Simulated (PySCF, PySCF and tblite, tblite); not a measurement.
**C₅H₁₃O₂+: a path driven as pyramidal inversion, and NMR exchange**

How fast is pyramidal inversion in C₅H₁₃O₂+ (`COCCC[OH+]C`), and when do the exchanging lines merge?

Computed with tblite 0.8.0 (tight binding) and PySCF 2.14.0 (DFT, with response routines of our own); each step states its level. Atoms count from 0 throughout.

## Step 1: The starting structure

20 atoms, charge 1, multiplicity 1; geometry from: force field or distance geometry start.

Bonds of the start (Å): C0–H7 1.09, C0–H8 1.10, C0–H9 1.10, C0–O1 1.43, C2–C3 1.52, C2–H10 1.09, C2–H11 1.11, C3–C4 1.52, C3–H12 1.11, C3–H13 1.10, C4–H14 1.10, C4–H15 1.09, C4–O5 1.42, C6–H17 1.10, C6–H18 1.09, C6–H19 1.09, O1–C2 1.45, O5–C6 1.42, O5–H16 1.01.

## Step 2: GFN2-xTB relaxation, start minimum

The job: settings as JSON, then the geometry in Å.

```
{"job": {"xc": "GFN2-xTB", "basis": "xTB", "kind": "relax"}, "charge": 1, "multiplicity": 1}
C     -2.321900     0.637300     1.010600
O     -1.068100     0.315900     0.411700
C     -1.011100    -1.094100     0.089700
C      0.401500    -1.399500    -0.384300
C      0.910900    -0.424100    -1.425700
O      0.904600     0.915200    -0.950300
C      2.103100     1.340900    -0.328200
H     -3.136000     0.424700     0.316100
H     -2.463000     0.084000     1.946400
H     -2.337500     1.709700     1.235900
H     -1.278200    -1.701700     0.958600
H     -1.740800    -1.289400    -0.717000
H      1.064300    -1.367800     0.504400
H      0.443900    -2.429800    -0.771000
H      0.254900    -0.442600    -2.310100
H      1.914000    -0.704000    -1.754200
H      0.117700     1.050900    -0.335400
H      2.322000     0.709800     0.546700
H      2.933100     1.300900    -1.027900
H      1.981500     2.374300     0.011900
```

On the command line:

```
$ OMP_NUM_THREADS=1 python ens_run.py task.json out
```

This one command runs the whole study; its stages follow in the order run.

Log:

```text
step      E/eV     max force
  0    -680.45283    1.447
  1    -680.53907    0.651
  2    -680.56039    0.417
  3    -680.57040    0.355
  4    -680.57896    0.268
  5    -680.58565    0.241
  6    -680.59007    0.127
  7    -680.59297    0.127
  8    -680.59548    0.115
  9    -680.59793    0.119
 10    -680.60059    0.142
 11    -680.60364    0.188
 12    -680.60742    0.201
 13    -680.61208    0.164
 14    -680.61699    0.171
 15    -680.62140    0.162
 16    -680.62513    0.145
 17    -680.62815    0.151
 18    -680.63100    0.159
 19    -680.63357    0.119
 20    -680.63562    0.127
 21    -680.63758    0.104
 22    -680.63995    0.136
 23    -680.64249    0.137
 24    -680.64451    0.097
 25    -680.64578    0.083
 26    -680.64664    0.063
 27    -680.64738    0.068
 28    -680.64808    0.062
 29    -680.64882    0.061
 30    -680.64976    0.068
 31    -680.65096    0.097
 32    -680.65229    0.095
 33    -680.65359    0.084
 34    -680.65488    0.093
 35    -680.65628    0.085
 36    -680.65776    0.085
 37    -680.65911    0.072
 38    -680.66014    0.060
 39    -680.66085    0.051
 40    -680.66130    0.037
 41    -680.66161    0.050
 42    -680.66184    0.030
 43    -680.66203    0.026
 44    -680.66218    0.030
 45    -680.66238    0.036
 46    -680.66259    0.039
 47    -680.66281    0.033
 48    -680.66301    0.029
 49    -680.66320    0.032
 50    -680.66340    0.033
 51    -680.66361    0.038
 52    -680.66381    0.040
 53    -680.66400    0.030
 54    -680.66421    0.038
 55    -680.66444    0.038
 56    -680.66467    0.036
 57    -680.66486    0.032
 58    -680.66502    0.030
 59    -680.66520    0.037
 60    -680.66544    0.040
 61    -680.66572    0.046
 62    -680.66598    0.038
 63    -680.66617    0.033
 64    -680.66630    0.027
 65    -680.66644    0.026
 66    -680.66655    0.021
 67    -680.66667    0.026
 68    -680.66676    0.029
 69    -680.66688    0.028
 70    -680.66698    0.018
 71    -680.66706    0.017
 72    -680.66712    0.017
 73    -680.66718    0.018
 74    -680.66724    0.017
 75    -680.66728    0.013
 76    -680.66731    0.013
 77    -680.66733    0.012
 78    -680.66735    0.010
 79    -680.66736    0.008
 80    -680.66737    0.007
 81    -680.66738    0.008
 82    -680.66738    0.007
 83    -680.66739    0.006
 84    -680.66740    0.005
 85    -680.66741    0.006
 86    -680.66741    0.006
 87    -680.66742    0.006
 88    -680.66742    0.007
 89    -680.66743    0.007
 90    -680.66744    0.005
 91    -680.66745    0.006
 92    -680.66745    0.007
 93    -680.66746    0.007
 94    -680.66747    0.011
 95    -680.66748    0.012
 96    -680.66749    0.008
 97    -680.66750    0.006
 98    -680.66750    0.006
 99    -680.66751    0.006
100    -680.66752    0.007
101    -680.66752    0.005
102    -680.66753    0.005
103    -680.66753    0.006
104    -680.66754    0.005
105    -680.66754    0.006
106    -680.66755    0.005
107    -680.66756    0.004
108    -680.66756    0.004
109    -680.66756    0.004
110    -680.66756    0.003
111    -680.66757    0.003
```

Gain 0.215 eV; displacement 0.23 Å root mean square.

## Step 3: Relaxed scan, inversion

The job: settings as JSON, then the geometry in Å.

```
{"job": {"xc": "GFN2-xTB", "basis": "xTB", "coordinate": [["t", [16, 4, 6, 5], 0.3333333333333333], ["t", [4, 6, 16, 5], 0.3333333333333333], ["t", [6, 16, 4, 5], 0.3333333333333333]], "kind": "drive"}, "charge": 1, "multiplicity": 1}
C     -2.193145     0.733643     0.977935
O     -0.913005     0.183032     0.686781
C     -0.949509    -1.142001     0.134997
C      0.457963    -1.467311    -0.361311
C      0.875313    -0.483517    -1.447735
O      0.781482     0.889912    -0.970159
C      1.959848     1.388995    -0.310753
H     -2.801363     0.813781     0.073751
H     -2.710108     0.111574     1.709315
H     -2.020192     1.720409     1.400920
H     -1.267779    -1.848039     0.907772
H     -1.671964    -1.177968    -0.689923
H      1.153795    -1.430419     0.478462
H      0.476127    -2.478230    -0.764872
H      0.195410    -0.537010    -2.302842
H      1.892719    -0.667673    -1.796124
H     -0.027084     0.804024    -0.231244
H      2.231406     0.784676     0.554425
H      2.781342     1.404759    -1.026068
H      1.743596     2.408042     0.004637
```

Log:

```text
point  coordinate     E/eV
  0    -29.500     -680.61345
  1    -18.800     -680.58181
  2     -9.400     -680.57535
  3      0.100     -680.58319
  4      9.400     -680.58903
  5     18.800     -680.60814
  6     27.900     -680.61728
  7     36.200     -680.59243
```

The highest point is number 2, 0.9 kcal/mol above the first.

## Step 4: Nudged elastic band, leg 1

The job, as its differences from that of step 3:

```diff
@@ -1,2 +1,2 @@
-{"job": {"xc": "GFN2-xTB", "basis": "xTB", "coordinate": [["t", [16, 4, 6, 5], 0.3333333333333333], ["t", [4, 6, 16, 5], 0.3333333333333333], ["t", [6, 16, 4, 5], 0.3333333333333333]], "kind": "drive"}, "charge": 1, "multiplicity": 1}
+{"job": {"xc": "GFN2-xTB", "basis": "xTB", "kind": "neb"}, "charge": 1, "multiplicity": 1}
 C     -2.193145     0.733643     0.977935
```

Log:

```text
image   E - E0 / eV
  0       0.0000
  1       0.0231
  2       0.0518
  3       0.0795
  4       0.0866
  5       0.0618
  6       0.0488
```

The highest point is number 4, 2.0 kcal/mol above the first.

## Step 5: Saddle search, leg 1

The job: settings as JSON, then the geometry in Å.

```
{"job": {"xc": "GFN2-xTB", "basis": "xTB", "kind": "saddle"}, "charge": 1, "multiplicity": 1}
C     -2.193682     0.746610     1.146105
O     -1.002789    -0.054768     1.058808
C     -1.087682    -1.187771     0.143427
C      0.336172    -1.638474    -0.148284
C      1.107385    -0.569599    -0.924554
O      1.011854     0.662984    -0.208879
C      2.006448     1.629499    -0.519803
H     -2.488363     1.143451     0.173653
H     -2.995681     0.130143     1.549346
H     -1.990452     1.563538     1.837042
H     -1.665486    -1.968506     0.642274
H     -1.601365    -0.883669    -0.774216
H      0.843770    -1.847010     0.794957
H      0.313478    -2.557590    -0.731414
H      0.689660    -0.435662    -1.930894
H      2.156060    -0.865508    -1.024935
H     -0.194804     0.482370     0.683457
H      2.993636     1.271850    -0.218690
H      2.008002     1.852957    -1.588771
H      1.753842     2.525157     0.041372
```

Log:

```text
step      E/eV     max force
  0    -680.58097   0.0381
  1    -680.57962   0.1079
  2    -680.58070   0.0368
  3    -680.58020   0.0566
  4    -680.57984   0.0938
  5    -680.58022   0.0156
  6    -680.58023   0.0088
  7    -680.58024   0.0010
lowest wavenumbers (cm-1): -78.5 79.7 112.7 181.0 188.3 258.4
```

Point group C1; 1 imaginary mode, 78i cm⁻¹, carried by O5, C6, H17, H18. Steps downhill from it reached both ends.

## Step 6: Shieldings, start: B3LYP/pcSseg-1

The job: settings as JSON, then the geometry in Å.

```
{"job": {"kind": "nmr", "xc": "B3LYP", "basis": "pcSseg-1", "pop": false}, "charge": 1, "multiplicity": 1}
C     -2.193145     0.733643     0.977935
O     -0.913005     0.183032     0.686781
C     -0.949509    -1.142001     0.134997
C      0.457963    -1.467311    -0.361311
C      0.875313    -0.483517    -1.447735
O      0.781482     0.889912    -0.970159
C      1.959848     1.388995    -0.310753
H     -2.801363     0.813781     0.073751
H     -2.710108     0.111574     1.709315
H     -2.020192     1.720409     1.400920
H     -1.267779    -1.848039     0.907772
H     -1.671964    -1.177968    -0.689923
H      1.153795    -1.430419     0.478462
H      0.476127    -2.478230    -0.764872
H      0.195410    -0.537010    -2.302842
H      1.892719    -0.667673    -1.796124
H     -0.027084     0.804024    -0.231244
H      2.231406     0.784676     0.554425
H      2.781342     1.404759    -1.026068
H      1.743596     2.408042     0.004637
```

Log:

```text
coarse grid: 15664 points
cycle   1  E = -348.3606909440  dE =  9.066e-01  |g| = 5.469e-01  |ddm| = 3.617e+00
cycle   2  E = -348.3333285062  dE =  2.736e-02  |g| = 6.772e-01  |ddm| = 7.252e-01
cycle   3  E = -348.4089838108  dE = -7.566e-02  |g| = 1.264e-01  |ddm| = 4.674e-01
cycle   4  E = -348.4117247033  dE = -2.741e-03  |g| = 3.163e-02  |ddm| = 9.238e-02
cycle   5  E = -348.4118908608  dE = -1.662e-04  |g| = 1.191e-02  |ddm| = 2.251e-02
cycle   6  E = -348.4119132543  dE = -2.239e-05  |g| = 3.807e-03  |ddm| = 8.435e-03
cycle   7  E = -348.4119159767  dE = -2.722e-06  |g| = 6.631e-04  |ddm| = 2.557e-03
final grid: 148296 points
cycle   8  E = -348.4894901139  dE = -6.045e-05  |g| = 1.032e-02  |ddm| = 3.052e-02
cycle   9  E = -348.4894723987  dE =  1.772e-05  |g| = 1.442e-02  |ddm| = 1.340e-02
cycle  10  E = -348.4895112041  dE = -3.881e-05  |g| = 1.532e-03  |ddm| = 7.683e-03
cycle  11  E = -348.4895116728  dE = -4.686e-07  |g| = 1.769e-04  |ddm| = 1.116e-03
cycle  12  E = -348.4895116770  dE = -4.250e-09  |g| = 1.076e-04  |ddm| = 1.667e-04
cycle  13  E = -348.4895116788  dE = -1.806e-09  |g| = 3.133e-05  |ddm| = 7.849e-05
cycle  14  E = -348.4895116790  dE = -1.693e-10  |g| = 4.058e-06  |ddm| = 2.047e-05
converged SCF energy = -348.4895116790

GIAO shielding tensors (ppm)
atom      isotropic    diamagn.    paramagn.     s11        s22        s33       span
  0 C      118.014     243.280    -125.266     82.451     89.693    181.898     99.447
  1 O      295.316     404.933    -109.617    257.191    302.212    326.546     69.355
  2 C      100.700     247.642    -146.942     65.971     86.799    149.331     83.360
  3 C      154.449     251.605     -97.157    138.504    156.573    168.269     29.766
  4 C       96.215     248.581    -152.366     58.204     78.461    151.981     93.776
  5 O      287.801     400.300    -112.499    248.409    275.736    339.259     90.850
  6 C      118.392     245.913    -127.520     78.890     93.940    182.346    103.456
  7 H       28.045      29.103      -1.058     24.199     25.759     34.177      9.978
  8 H       27.790      27.651       0.139     24.165     25.055     34.150      9.985
  9 H       27.573      28.997      -1.424     23.483     25.063     34.173     10.690
 10 H       27.226      29.999      -2.773     23.006     26.575     32.096      9.090
 11 H       27.843      31.873      -4.031     24.223     27.314     31.991      7.768
 12 H       29.103      32.396      -3.293     25.831     27.893     33.585      7.753
 13 H       29.903      29.072       0.831     25.521     26.856     37.333     11.812
 14 H       26.870      30.216      -3.346     22.744     25.962     31.903      9.159
 15 H       27.378      29.781      -2.403     22.963     27.093     32.077      9.114
 16 H       16.364      29.355     -12.992     -1.389      7.551     42.929     44.318
 17 H       27.606      30.953      -3.347     23.722     25.926     33.170      9.448
 18 H       27.782      27.352       0.430     24.302     25.029     34.015      9.714
 19 H       27.522      28.582      -1.060     23.658     24.883     34.024     10.366
```

It took 20 s on 1 thread of Arm Neoverse V2, shared host; peak memory 0.86 GiB.

This run: HOMO -12.71 eV, LUMO -3.59 eV.

(Part 1 of 2 ends here.)
